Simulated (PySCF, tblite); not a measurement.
# C27H30S3: electronic excitations, NMR shifts

Wanted: electronic excitations, NMR shifts for C27H30S3.

Computed with tblite 0.8.0 and PySCF 2.14.0 and routines of our own; the level stands in each step. Atoms count from 0.

## 1. The starting structure

60 atoms, charge 0, multiplicity 1; geometry from: force field, distance geometry or constructed start.

## 2. Geometry optimisation with GFN2-xTB

The job: settings as JSON, then the geometry in Å.

```
{"job": {"kind": "relax", "xc": "GFN2-xTB", "basis": "xTB"}, "charge": 0, "multiplicity": 1}
C     -1.915800    -1.360100     1.356700
C     -1.917600     0.397500    -0.401800
C     -1.925000     2.147700    -2.149000
C     -0.161700    -1.364900    -0.409700
C      0.690700    -2.228700     4.031700
C     -0.184300    -1.357400     3.128800
C      1.519200    -3.190200     3.188600
C     -0.177600    -3.128700     1.358400
C      1.550000    -1.387200     1.384700
C      0.706400    -2.264900     0.474300
C      0.689600    -4.029500     2.225400
C     -1.049700    -2.244000     2.242000
C     -0.197500     3.924600    -2.144400
C      0.707300     3.052400    -1.280300
C     -1.062700     3.040700    -3.035400
C     -0.164200     2.162900    -0.388900
C      1.559100     0.404100    -0.401300
C     -0.163400     0.391800    -2.163300
C      1.562500     2.207500    -2.203200
C      0.707900     1.278500    -3.050300
C      0.715900    -0.492500    -1.291500
C     -1.037500     1.277800    -1.276500
C     -0.190700     2.154000    -3.917300
C     -0.165200     0.399200     1.367800
C      0.718700     1.295600     0.497200
C      0.703100    -0.473600     2.266600
C     -1.029200    -0.480900     0.482500
S      2.810400    -2.296400     2.298200
S      2.843900    -0.495200     0.493600
S      2.841300     1.301900    -1.298100
H     -2.539100    -1.972000     0.736600
H     -2.544600    -0.736400     1.972800
H     -2.537600    -0.223700    -1.012800
H     -2.534500     1.009600     0.227500
H     -2.550900     2.765000    -1.531500
H     -2.551600     1.530400    -2.766100
H     -0.791700    -1.980600    -1.023200
H      0.067900    -2.779200     4.698400
H      1.346000    -1.604800     4.603400
H     -0.816200    -0.735200     3.740700
H      2.167100    -3.796300     3.797800
H     -0.805500    -3.745100     0.742300
H      1.342100    -2.880100    -0.141600
H      0.069600    -4.701500     2.779900
H      1.341200    -4.601800     1.603300
H     -1.675000    -2.856000     2.854200
H      0.413200     4.562400    -2.763200
H     -0.821300     4.532200    -1.523100
H      1.330400     3.673800    -0.665200
H     -1.685700     3.651100    -3.648400
H     -0.790300     2.769900     0.223100
H     -0.782800    -0.218700    -2.777500
H      2.219400     2.802800    -2.803100
H      1.325400     0.663800    -3.676400
H      1.345600    -1.110600    -1.907100
H      0.410300     2.765600    -4.561700
H     -0.814400     1.519700    -4.531500
H     -0.788200     1.026700     1.980000
H      1.345000     1.907900     1.113700
H      1.336300     0.140000     2.880100
```

On the command line:

```console
OMP_NUM_THREADS=2 python large_run.py task.json out
```

The driver reads the jobs from task.json and runs them one after another.

The program printed:

```text
step      E/eV     max force
  0   -2260.76510    1.204
  1   -2261.07378    1.033
  2   -2261.17926    0.928
  3   -2261.36361    0.779
  4   -2261.47249    0.757
  5   -2261.57478    0.375
  6   -2261.62829    0.366
  7   -2261.67529    0.318
  8   -2261.71442    0.365
  9   -2261.74539    0.197
 10   -2261.76544    0.188
 11   -2261.78155    0.239
 12   -2261.79926    0.303
 13   -2261.81674    0.199
 14   -2261.82946    0.151
 15   -2261.83815    0.157
 16   -2261.84565    0.225
 17   -2261.85323    0.187
 18   -2261.85987    0.104
 19   -2261.86461    0.099
 20   -2261.86822    0.187
 21   -2261.87198    0.211
 22   -2261.87626    0.161
 23   -2261.88066    0.090
 24   -2261.88457    0.086
 25   -2261.88771    0.120
 26   -2261.89021    0.116
 27   -2261.89225    0.072
 28   -2261.89381    0.057
 29   -2261.89486    0.045
 30   -2261.89549    0.033
 31   -2261.89589    0.031
 32   -2261.89615    0.026
 33   -2261.89633    0.019
```

Relaxation path:

```
step  energy from step 0 (eV)  largest force (eV/Å)
   0                   0.0000                1.2036
   1                  -0.3087                1.0325
   2                  -0.4142                0.9274
   3                  -0.5985                0.7790
   4                  -0.7074                0.7572
   5                  -0.8097                0.3753
   6                  -0.8632                0.3666
   7                  -0.9102                0.3180
   8                  -0.9493                0.3654
   9                  -0.9803                0.1972
  11                  -1.0165                0.2392
  13                  -1.0516                0.1991
  15                  -1.0730                0.1565
  17                  -1.0881                0.1870
  19                  -1.0995                0.0999
  21                  -1.1069                0.2107
  23                  -1.1156                0.0903
  25                  -1.1226                0.1198
  27                  -1.1271                0.0723
  29                  -1.1298                0.0454
  30                  -1.1304                0.0334
  31                  -1.1308                0.0308
  32                  -1.1310                0.0269
  33                  -1.1312                0.0184
```

Close pairs (by a distance rule), those that changed most:

```
   bond  before (Å)  after (Å)  change (Å)
C17–H51       1.065      1.097      +0.033
C15–H50       1.065      1.097      +0.032
C14–H49       1.066      1.095      +0.029
 C8–S27       1.803      1.831      +0.028
 C4–H37       1.066      1.094      +0.028
C11–H45       1.068      1.096      +0.028
 C3–C20       1.519      1.545      +0.026
C24–H58       1.071      1.097      +0.025
```

The next job starts from the end point, and lists it.

## 3. Electronic excitations: TDDFT PBE0/6-31G*

The job: settings as JSON, then the geometry in Å.

```
{"job": {"kind": "uv", "basis": "6-31G*", "grid": 1, "kgrid": 0, "vcut": 1.5, "nstates": 6, "ntriplets": 2, "tda": false, "delta": ["ip_vertical"], "pop": true, "xc": "PBE0"}, "charge": 0, "multiplicity": 1}
C     -1.864633    -1.345130     1.343918
C     -1.836576     0.391310    -0.391873
C     -1.950457     2.141924    -2.141586
C     -0.035243    -1.356781    -0.387582
C      0.595767    -2.309087     4.111684
C     -0.149508    -1.383797     3.148719
C      1.405133    -3.350215     3.350397
C     -0.148476    -3.149205     1.383076
C      1.669842    -1.453411     1.454062
C      0.795259    -2.283030     0.528478
C      0.596954    -4.111721     2.308543
C     -1.032375    -2.239395     2.238245
C     -0.286254     3.975388    -2.191870
C      0.677036     3.127886    -1.357030
C     -1.151140     3.058202    -3.056958
C     -0.102097     2.182595    -0.431089
C      1.696069     0.449395    -0.448117
C     -0.101233     0.432253    -2.181990
C      1.536089     2.335604    -2.333351
C      0.677957     1.359123    -3.126536
C      0.814906    -0.447191    -1.302799
C     -1.005178     1.290436    -1.290018
C     -0.285339     2.194029    -3.974245
C     -0.036199     0.387661     1.357081
C      0.814076     1.303518     0.448267
C      0.794422    -0.528290     2.283406
C     -0.947149    -0.481740     0.481400
S      2.763265    -2.491795     2.492852
S      2.905292    -0.511179     0.512823
S      2.844648     1.452431    -1.450018
H     -2.508065    -1.949877     0.700026
H     -2.508925    -0.701884     1.948464
H     -2.482344    -0.245186    -1.002799
H     -2.483104     1.001620     0.244380
H     -2.593480     2.734076    -1.485784
H     -2.592919     1.486161    -2.734396
H     -0.652614    -1.994996    -1.032280
H     -0.132685    -2.814065     4.752555
H      1.267884    -1.732820     4.751138
H     -0.781333    -0.705929     3.735146
H      1.887903    -4.042969     4.043041
H     -0.779663    -3.735396     0.704461
H      1.434846    -2.926865    -0.086103
H     -0.131458    -4.753076     2.812666
H      1.269573    -4.750757     1.732500
H     -1.690754    -2.859038     2.857434
H      0.286882     4.656582    -2.824570
H     -0.921581     4.577026    -1.538148
H      1.321645     3.777726    -0.755109
H     -1.832555     3.664574    -3.663401
H     -0.725178     2.792779     0.234720
H     -0.723694    -0.233600    -2.792786
H      2.062233     3.013321    -3.010621
H      1.323176     0.757877    -3.776509
H      1.450255    -1.067208    -1.946447
H      0.287924     2.827410    -4.654900
H     -0.920260     1.540385    -4.576503
H     -0.654477     1.031470     1.995429
H      1.448701     1.947031     1.069209
H      1.433216     0.086335     2.928171
```

Level: TDDFT PBE0/6-31G*, vertical, gas phase, core orbitals frozen in the response, virtual orbitals cut by energy.

The program printed:

```text
start: PBE on a coarse grid of 47734 points
cycle   1  E = -2239.7199545613  dE =  4.858e+00  |g| = 9.870e-01  |ddm| = 8.032e+00
cycle   2  E = -2239.1750234318  dE =  5.449e-01  |g| = 1.784e+00  |ddm| = 3.911e+00
cycle   3  E = -2239.9662589163  dE = -7.912e-01  |g| = 3.898e-01  |ddm| = 3.023e+00
cycle   4  E = -2239.9996922112  dE = -3.343e-02  |g| = 1.205e-01  |ddm| = 7.092e-01
cycle   5  E = -2240.0028276811  dE = -3.135e-03  |g| = 4.278e-02  |ddm| = 1.892e-01
cycle   6  E = -2240.0032147594  dE = -3.871e-04  |g| = 1.708e-02  |ddm| = 8.507e-02
cycle   7  E = -2240.0032877796  dE = -7.302e-05  |g| = 3.799e-03  |ddm| = 2.839e-02
final grid: 200782 points
cycle   8  E = -2239.9536846893  dE = -1.411e-02  |g| = 6.252e-02  |ddm| = 7.854e-01
cycle   9  E = -2239.9520373775  dE =  1.647e-03  |g| = 1.043e-01  |ddm| = 2.088e-01
cycle  10  E = -2239.9546532083  dE = -2.616e-03  |g| = 1.266e-02  |ddm| = 1.543e-01
cycle  11  E = -2239.9546845837  dE = -3.138e-05  |g| = 4.564e-03  |ddm| = 2.236e-02
cycle  12  E = -2239.9546908994  dE = -6.316e-06  |g| = 1.315e-03  |ddm| = 7.393e-03
cycle  13  E = -2239.9546880017  dE =  2.898e-06  |g| = 4.898e-04  |ddm| = 2.572e-03
cycle  14  E = -2239.9546915520  dE = -3.550e-06  |g| = 7.817e-05  |ddm| = 6.968e-04
converged SCF energy = -2239.9546915520

Static polarisability (au): isotropic 283.661, principal 225.394 266.221 359.368

Singlet excitations
state   eV       nm        f      main configurations
  1   4.9851    248.7   0.00000   H-2->L 0.59, H-1->L 0.20, H->L 0.13
  2   5.1273    241.8   0.00000   H->L 0.52, H-1->L 0.29, H-1->L+1 0.10
  3   5.1407    241.2   0.00004   H-1->L 0.33, H-2->L 0.29, H->L+1 0.22
  4   5.8798    210.9   0.00063   H->L+1 0.49, H->L 0.16, H-1->L+1 0.15
  5   5.9390    208.8   0.00006   H-1->L+1 0.48, H-2->L+1 0.29, H->L+1 0.11
  6   5.9490    208.4   0.00051   H-2->L+1 0.58, H-1->L+1 0.11

Triplet excitations (Tamm-Dancoff, eV): 4.5666 4.6768
```

Wall time 5.8 min (2 threads of Intel Xeon Platinum 8488C, shared host); peak memory 1.7 GiB.

Warnings kept with the result: ip_vertical: open-shell SCF did not converge.

The orbitals next to the gap, with their largest atomic shares:

```
orbital     eV                         atoms
 HOMO−4  -7.34     S29 6 %, S28 6 %, C20 5 %
 HOMO−3  -6.89        C1 6 %, C2 5 %, C0 5 %
 HOMO−2  -6.14            S28 58 %, S27 23 %
 HOMO−1  -6.10  S27 42 %, S28 22 %, S29 13 %
   HOMO  -6.04            S29 64 %, S27 16 %
   LUMO   0.46  S28 28 %, S27 14 %, S29 12 %
 LUMO+1   1.00  S29 24 %, S27 21 %, C16 10 %
 LUMO+2   1.63     S27 13 %, S28 8 %, C8 7 %
 LUMO+3   1.78     S29 12 %, S28 9 %, C8 8 %
```

Further results of this job:

```
           property  computed
  dipole moment (D)      5.45
polarisability (Å³)     42.03
 HOMO–LUMO gap (eV)      6.50
      −ε(HOMO) (eV)      6.04
```

(Continued in part 2 of 2.)
